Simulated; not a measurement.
# SnO (puckered monolayer (GeS type), one sheet): maximally localised Wannier functions, part 4 of 4

Where do the localised orbitals of SnO (puckered monolayer (GeS type), one sheet) sit, how far are they spread, and how do the settings change that? Plan: PBE, anion s p, 4×4×1; PBE, anion s p, 6×6×1; PBE, anion p, 4×4×1; r2SCAN, anion s p, 4×4×1; r2SCAN, anion p, 4×4×1; PBE with spin-orbit coupling, anion s p, 4×4×1; PBE with spin-orbit coupling, cation s and anion p, disentangled, 4×4×1; PBE with spin-orbit coupling, anion p, 4×4×1 (level, trial orbitals, Wannier mesh).

Plane waves, PAW; one sheet in a cell with vacuum, so ε is a mean over the cell's height; no spin-orbit coupling unless a run is so named. Earlier steps stand in the parts before.

### Step 9. PBE with spin-orbit coupling, anion p, 4×4×1

input.yaml reads:

```yaml
crystal:
  lattice:
    - [3.7870113391, 0.0, 0.0]
    - [0.0, 3.7588302967, 0.0]
    - [0.0, 0.0, 27.7045215992]
  atoms:
    - { symbol: Sn, position: [0.3, 0.0, 0.3851753447] }
    - { symbol: O, position: [0.3, 0.5, 0.3426403352] }
    - { symbol: Sn, position: [0.8, 0.5, 0.3006332852] }
    - { symbol: O, position: [-0.2, 0.0, 0.3431682947] }
  periodic: [true, true, false]
kpoints:
  mp_grid: { grid: [6, 6, 1] }
  band_path:
    path: [[0, 0, 0], [0.5, 0, 0], [0.5, 0.5, 0], [0, 0.5, 0], [0, 0, 0]]
    npoints: 10
hamiltonian:
  xc: pbe
scf:
  occupations: { method: fixed }
  n_extra_bands: 6
magnetization:
  noncollinear: true
  spin_orbit: true
output:
  forces: false
  stress: false
  eigenvalues: true
  wannier:
    kmesh: [4, 4, 1]
    projections: [{ species: O, l: p, shell: 2 }]
    minimise: true
    write_hr: true
    conv_tol: 1.0e-08
    max_iter: 3000
  write_density: true
  write_potential: true
  elf: true
  volumetric_format: npy
```

Output, shortened:

```text
scf.n_extra_bands = 6 over 40 filled bands (N_el = 40.0): the run solves 46 bands
[...]
Pseudopotentials: kind: paw_fr
Pseudopotential: Sn, paw_fr, valence charge 14, recommended cutoff 420 eV (normal), Sn.paw#standard-fr
Pseudopotential: O, paw_fr, valence charge 6, recommended cutoff 420 eV (normal), O.paw#standard-fr
Functional definition: PBE
[...]
WARN: The output density's exchange-correlation potential varies sharply where the density is thin. Do not read a vacuum level from v_tot or v_xc, or from such a field of the output density. On a cell that repeats whose density bears no net charge and no dipole along the vacuum's axis use [...]
  site 1: m = (+0.0000, +0.0000, +0.0000) μB, |m| = 0.0000 μB  (R = 0.92 Å)
  site 2: m = (+0.0000, +0.0000, +0.0000) μB, |m| = 0.0000 μB  (R = 0.92 Å)
  site 3: m = (+0.0000, +0.0000, +0.0000) μB, |m| = 0.0000 μB  (R = 0.92 Å)
Free energy (F): -13187.482798 eV
[...]
E sigma→0 (E₀):  -13187.482798 eV
Fermi energy:    -5.490790 eV
[...]
--- Band table (eV; the first three rows and the last of 16) ---
[...]
  ° read free of the cell's end (the report's vacuum.weakly_bound_levels)
Wannier search: line search 1 of at most 3000: gauge-dependent spread (as the search counts it) 0.4874303 Å², largest recent change 2.3e-2 Å² and fall left 2.2e-6 Å² against conv_tol 1.0e-8 Å², 0 stops escaped
```

Wall time 23 s (1 × NVIDIA H100 80GB HBM3 with 2 threads of AMD EPYC 7R13 (Zen 3), shared host); peak host memory 2 GiB.

wannier.win names the bands that the functions span: combinations of 25-40 (counted from 1; 40 are filled). Combinations are drawn from entangled bands, so such a model needn't follow any one band.

The head of wannier.spreads.toml:

```toml
omega_i_ang2 = 16.07823265173272
omega_d_ang2 = 0.009434688810810029
omega_od_ang2 = 0.4283076422175292
omega_total_ang2 = 16.51597498276106
least_projectability = 0.7807027480590005
b_vectors_match_mmn = true
n_iter = 32
converged = true
rejected_fitted_steps = 1
```

The functions (centres in Å, on-site energies from the top of the filled bands):

| n | x | y | z | spread (Å²) | on-site (eV) | nearest atoms | distance (Å) |
| --- | --- | --- | --- | --- | --- | --- | --- |
| 1 | 1.021 | 1.879 | 9.439 | 1.392 | -4.210 | O2 | 0.13 |
| 2 | 1.021 | 1.879 | 9.439 | 1.392 | -4.210 | O2 | 0.13 |
| 3 | 1.251 | 1.879 | 9.439 | 1.392 | -4.210 | O2 | 0.13 |
| 4 | 1.251 | 1.879 | 9.439 | 1.392 | -4.210 | O2 | 0.13 |
| 5 | 1.136 | 1.879 | 9.602 | 1.345 | -4.062 | O2 | 0.11 |
| 6 | 1.136 | 1.879 | 9.602 | 1.345 | -4.062 | O2 | 0.11 |
| 7 | -0.642 | 0.000 | 9.561 | 1.392 | -4.210 | O4 | 0.13 |
| 8 | -0.642 | 0.000 | 9.561 | 1.392 | -4.210 | O4 | 0.13 |
| 9 | -0.873 | 0.000 | 9.561 | 1.392 | -4.210 | O4 | 0.13 |
| 10 | -0.873 | 0.000 | 9.561 | 1.392 | -4.210 | O4 | 0.13 |
| 11 | -0.757 | 0.000 | 9.398 | 1.345 | -4.062 | O4 | 0.11 |
| 12 | -0.757 | 0.000 | 9.398 | 1.345 | -4.062 | O4 | 0.11 |

Along the path each interpolated band stays within 0.61, 0.61, 0.60, 0.60, 0.03, 0.03, 0.61, 0.61, 0.18, 0.18, 0.03, 0.03 eV of the nearest computed level, from the lowest band up.

### Step 10. Comparison

| run | functions | total spread (Å²) | invariant part (Å²) | mean spread (Å²) | largest miss of a band (eV) | time |
| --- | --- | --- | --- | --- | --- | --- |
| PBE, anion s p, 4×4×1 | 8 | 9.251 | 8.486 | 1.156 | 0.61 | 15 s |
| PBE, anion s p, 6×6×1 | 8 | 10.560 | 9.749 | 1.320 | 0.58 | 8.4 s |
| PBE, anion p, 4×4×1 | 6 | 8.249 | 8.032 | 1.375 | 0.62 | 4.7 s |
| r2SCAN, anion s p, 4×4×1 | 8 | 9.629 | 8.877 | 1.204 | 0.60 | 20 s |
| r2SCAN, anion p, 4×4×1 | 6 | 7.944 | 7.734 | 1.324 | 0.69 | 22 s |
| PBE with spin-orbit coupling, anion s p, 4×4×1 | 16 | 18.933 | 17.404 | 1.183 | 0.60 | 8.6 s |
| PBE with spin-orbit coupling, cation s and anion p, disentangled, 4×4×1 | 16 | 66.831 | 46.268 | 4.177 | 1.14 | 34 s |
| PBE with spin-orbit coupling, anion p, 4×4×1 | 12 | 16.516 | 16.078 | 1.376 | 0.61 | 23 s |

### Step 11. Results

This closing draws on all 4 parts.

| quantity | value |
| --- | --- |
| total spread, PBE, anion s p, 4×4×1 | 9.25 Å² over 8 functions |
| total spread, PBE, anion s p, 6×6×1 | 10.56 Å² over 8 functions |
| total spread, PBE, anion p, 4×4×1 | 8.25 Å² over 6 functions |
| total spread, r2SCAN, anion s p, 4×4×1 | 9.63 Å² over 8 functions |
| total spread, r2SCAN, anion p, 4×4×1 | 7.94 Å² over 6 functions |
| total spread, PBE with spin-orbit coupling, anion s p, 4×4×1 | 18.93 Å² over 16 functions |
| total spread, PBE with spin-orbit coupling, cation s and anion p, disentangled, 4×4×1 | 66.83 Å² over 16 functions |
| total spread, PBE with spin-orbit coupling, anion p, 4×4×1 | 16.52 Å² over 12 functions |
| centres of the first set | 0.46 Å from the nearest atom |

In words: With PBE, anion s p, 4×4×1 the 8 functions move off the atoms, with a mean spread of 1.16 Å²; 92 % of the total is gauge invariant. The total spread goes from 9.25 Å² on 4×4×1 to 10.56 Å² on 6×6×1: finite differences in k understate it on coarse meshes, while the largest miss of a band goes from 0.61 to 0.58 eV. On one set and mesh the functional gives 9.25 (PBE), 9.63 (r2SCAN) Å². The disentangled models miss some band by up to 1.1 eV, which may lie outside their frozen windows.
